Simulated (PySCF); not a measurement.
# LiCd⁻: the SCF solver's settings

The same problem is solved with other solver options, one edit a run.

The runs use PySCF 2.14.0; method and basis as typed in the scripts.

5 further runs of the same task are left out: 1 for a known fault of the program, 4 that didn't finish.

### 1 The starting structure

LiCd⁻: 2 atoms, charge -1, spin multiplicity 1.

No contacts short enough for the rule that draws bonds.

### 2 Base script

The input, input.py:

```python
from pyscf import gto, scf, mp

mol = gto.M(
    atom='Li 0 0 0; Cd 0 0 2.924',
    basis='def2-svpd',
    ecp={'Cd': 'def2-svpd'},
    charge=-1,
    spin=0,
    symmetry=True,
    verbose=4,
)
mf = scf.RHF(mol)
mf.kernel()
mp.MP2(mf).kernel()
mf.dip_moment()
print('orbital energies (hartree):', mf.mo_energy[..., max(0, mol.nelec[1]-3):mol.nelec[0]+3].round(4))
```

Started as:

```bash
$ OMP_NUM_THREADS=1 python input.py
```

The log of this run is left out.

It gives: E(SCF) = -174.253772 Eh, 12 cycles, E(MP2) − E(SCF) = -0.40009 Eh.

The bond length is a typed value, not an optimised one. The dipole of an ion depends on the origin.

### 3 Convergence threshold 1e-07 hartree

Run 1 changes convergence threshold: default → 1e-07 hartree.

input.py, as its differences from that of step 2:

```diff
@@ -12,2 +12,3 @@
 mf = scf.RHF(mol)
+mf.conv_tol = 1e-07
 mf.kernel()
```

Started as:

```bash
$ OMP_NUM_THREADS=1 python input.py
```

Output, shortened:

```text
[lines on the frontier levels of each cycle are left out]
PySCF version 2.14.0

[INPUT] verbose = 4
[INPUT] num. atoms = 2
[INPUT] num. electrons = 24
[INPUT] charge = -1
[INPUT] spin (= nelec alpha-beta = 2S) = 0
[INPUT] symmetry True subgroup None
[INPUT] Mole.unit = angstrom
[INPUT] Symbol           X                Y                Z      unit          X                Y                Z       unit  Magmom
[INPUT]  1 Li     0.000000000000   0.000000000000   0.000000000000 AA    0.000000000000   0.000000000000   0.000000000000 Bohr   0.0
[INPUT]  2 Cd     0.000000000000   0.000000000000   2.924000000000 AA    0.000000000000   0.000000000000   5.525559188228 Bohr   0.0

nuclear repulsion = 10.8586294990424
point group symmetry = Coov
symmetry origin: [0.         0.         5.20052629]
symmetry axis x: [1. 0. 0.]
symmetry axis y: [0. 1. 0.]
symmetry axis z: [0. 0. 1.]
num. orbitals of irrep A1 = 18
num. orbitals of irrep E1x = 10
num. orbitals of irrep E1y = 10
num. orbitals of irrep E2x = 3
num. orbitals of irrep E2y = 3
num. orbitals of irrep E3x = 1
num. orbitals of irrep E3y = 1
number of shells = 18
number of NR pGTOs = 79
number of NR cGTOs = 46
basis = def2-svpd
ecp = {'Cd': 'def2-svpd'}

******** <class 'pyscf.scf.hf_symm.SymAdaptedRHF'> ********
method = SymAdaptedRHF
initial guess = minao
damping factor = 0
level_shift factor = 0
DIIS = <class 'pyscf.scf.diis.CDIIS'>
diis_start_cycle = 1
diis_space = 8
diis_damp = 0
SCF conv_tol = 1e-07
SCF conv_tol_grad = None
SCF max_cycles = 50
direct_scf = True
direct_scf_tol = 1e-13
Freeze 0 electrons in irreps []
    24 free electrons in irreps A1 E1x E1y E2x E2y E3x E3y
Set gradient conv threshold to 0.000316228
Initial guess from minao.
init E= -159.633060440056
cycle= 1 E= -173.438374906928  delta_E= -13.8  |g|=  1.6  |ddm|= 3.59
cycle= 2 E= -172.368414313633  delta_E= 1.07  |g|= 2.81  |ddm|= 5.79
cycle= 3 E= -174.231165846736  delta_E= -1.86  |g|= 0.149  |ddm|= 4.48
cycle= 4 E= -174.250468497184  delta_E= -0.0193  |g|= 0.0774  |ddm|= 0.639
cycle= 5 E= -174.252921187828  delta_E= -0.00245  |g|= 0.0245  |ddm|= 0.213
cycle= 6 E= -174.253602563004  delta_E= -0.000681  |g|= 0.00755  |ddm|= 0.188
cycle= 7 E= -174.253741014582  delta_E= -0.000138  |g|= 0.00301  |ddm|= 0.108
cycle= 8 E= -174.25376995742  delta_E= -2.89e-05  |g|= 0.00073  |ddm|= 0.0699
cycle= 9 E= -174.253771681292  delta_E= -1.72e-06  |g|= 0.000189  |ddm|= 0.0204
cycle= 10 E= -174.25377179955  delta_E= -1.18e-07  |g|= 5.83e-05  |ddm|= 0.00509
cycle= 11 E= -174.25377181183  delta_E= -1.23e-08  |g|= 2.02e-05  |ddm|= 0.00196
Extra cycle  E= -174.253771812065  delta_E= -2.35e-10  |g|= 6.76e-06  |ddm|= 8.46e-05
converged SCF energy = -174.253771812065

******** <class 'pyscf.mp.mp2.RMP2'> ********
nocc = 12, nmo = 46
E(RMP2) = -174.653857557445  E_corr = -0.400085745380063
E(SCS-RMP2) = -174.615541414872  E_corr = -0.36176960280688
E_corr(same-spin) = -0.136538413441381
E_corr(oppo-spin) = -0.263547331938683

WARN: System has nonzero charge -1; the dipole moment is origin-dependent.
Location of origin: [0. 0. 0.]

Dipole moment(X, Y, Z, Debye):  0.00000,  0.00000, -1.99635
orbital energies (hartree): [-5.831e-01 -1.638e-01  4.000e-04  1.480e-01  1.480e-01  1.564e-01]
```

Wall time 0.99 s (1 thread of Arm Neoverse V1, shared host).

Outcome: E(SCF) = -174.253772 Eh (no change), 11 cycles, E(MP2) − E(SCF) = -0.40009 Eh.

### 4 Second-order solver on

Run 2 changes second-order solver: off → on.

input.py, as its differences from that of step 2:

```diff
@@ -12,2 +12,3 @@
 mf = scf.RHF(mol)
+mf = mf.newton()
 mf.kernel()
```

Started as:

```bash
$ OMP_NUM_THREADS=1 python input.py
```

Output:

```text
[... 34 set-up lines left out, the same as in an earlier log ...]
******** <class 'pyscf.soscf.newton_ah.SecondOrderSymAdaptedRHF'> ********
method = SecondOrderSymAdaptedRHF
[... 7 set-up lines left out, the same as in an earlier log ...]
SCF conv_tol = 1e-09
[... 4 set-up lines left out, the same as in an earlier log ...]
******** <class 'pyscf.scf.hf_symm.SymAdaptedRHF'> Newton solver flags ********
SCF tol = 1e-09
conv_tol_grad = None
max. SCF cycles = 50
[... 2 set-up lines left out, the same as in an earlier log ...]
max_cycle_inner = 12
max_stepsize = 0.05
ah_start_tol = 1e+09
ah_level_shift = 0
ah_conv_tol = 1e-12
ah_lindep = 1e-14
ah_start_cycle = 1
ah_max_cycle = 40
ah_grad_trust_region = 2.5
kf_interval = 4
kf_trust_region = 5
canonicalization = True
Set conv_tol_grad to 3.16228e-05
[... 1 set-up line left out, the same as in an earlier log ...]
Initial guess E= -173.438374906928  |g|= 1.60463
macro= 0  E= -174.108250369251  delta_E= -0.669875  |g|= 1.93469  3 KF 15 JK
macro= 1  E= -174.252613677555  delta_E= -0.144363  |g|= 0.182956  3 KF 12 JK
macro= 2  E= -174.253771812046  delta_E= -0.00115813  |g|= 0.000290927  3 KF 13 JK
macro= 3  E= -174.253771812046  delta_E= -5.96856e-13  |g|= 1.13308e-05  1 KF 2 JK
Canonicalize SCF orbitals
macro X = 4  E=-174.253771812046  |g|= 1.13308e-05  total 11 KF 47 JK
converged SCF energy = -174.253771812046

******** <class 'pyscf.mp.mp2.RMP2'> ********
nocc = 12, nmo = 46
E(RMP2) = -174.653858362108  E_corr = -0.400086550061763
E(SCS-RMP2) = -174.61554217821  E_corr = -0.361770366163565
E_corr(same-spin) = -0.136538646819866
E_corr(oppo-spin) = -0.263547903241897

WARN: System has nonzero charge -1; the dipole moment is origin-dependent.
Location of origin: [0. 0. 0.]

Dipole moment(X, Y, Z, Debye):  0.00000,  0.00000, -1.99545
orbital energies (hartree): [-5.831e-01 -1.639e-01  4.000e-04  1.480e-01  1.480e-01  1.564e-01]
```

It took 1.1 s on 1 thread of Arm Neoverse V1, shared host.

Result: E(SCF) = -174.253772 Eh (no change), 4 macro-iterations, E(MP2) − E(SCF) = -0.40009 Eh.

### 5 Comparison

```csv
run,E(SCF) (hartree),from base (eV),cycles,gap (eV),after the SCF
base,-174.253772,0,12,4.02,MP2 correlation -10.887 eV
convergence threshold 1e-07 hartree,-174.253772,0.0000,11,4.02,MP2 correlation -10.887 eV
second-order solver on,-174.253772,0.0000,4 macro,4.02,MP2 correlation -10.887 eV
```

Wall time on 1 thread of Arm Neoverse V1, shared host, start-up included: base 1.1 s; convergence threshold 1e-07 hartree 0.99 s; second-order solver on 1.1 s.

Distance from each run's final energy (log10 hartree) by cycle:

```csv
run,cycle 1,cycle 2,cycle 3,cycle 5,cycle 8,cycle 12
base,-0.1,0.3,-1.6,-3.1,-5.7,< -11
convergence threshold 1e-07 hartree,-0.1,0.3,-1.6,-3.1,-5.7,done
second-order solver on,-0.8,-2.9,< -11,done,done,done
```

What this shows: No change of the SCF energy comes from convergence threshold 1e-07 hartree or second-order solver on.
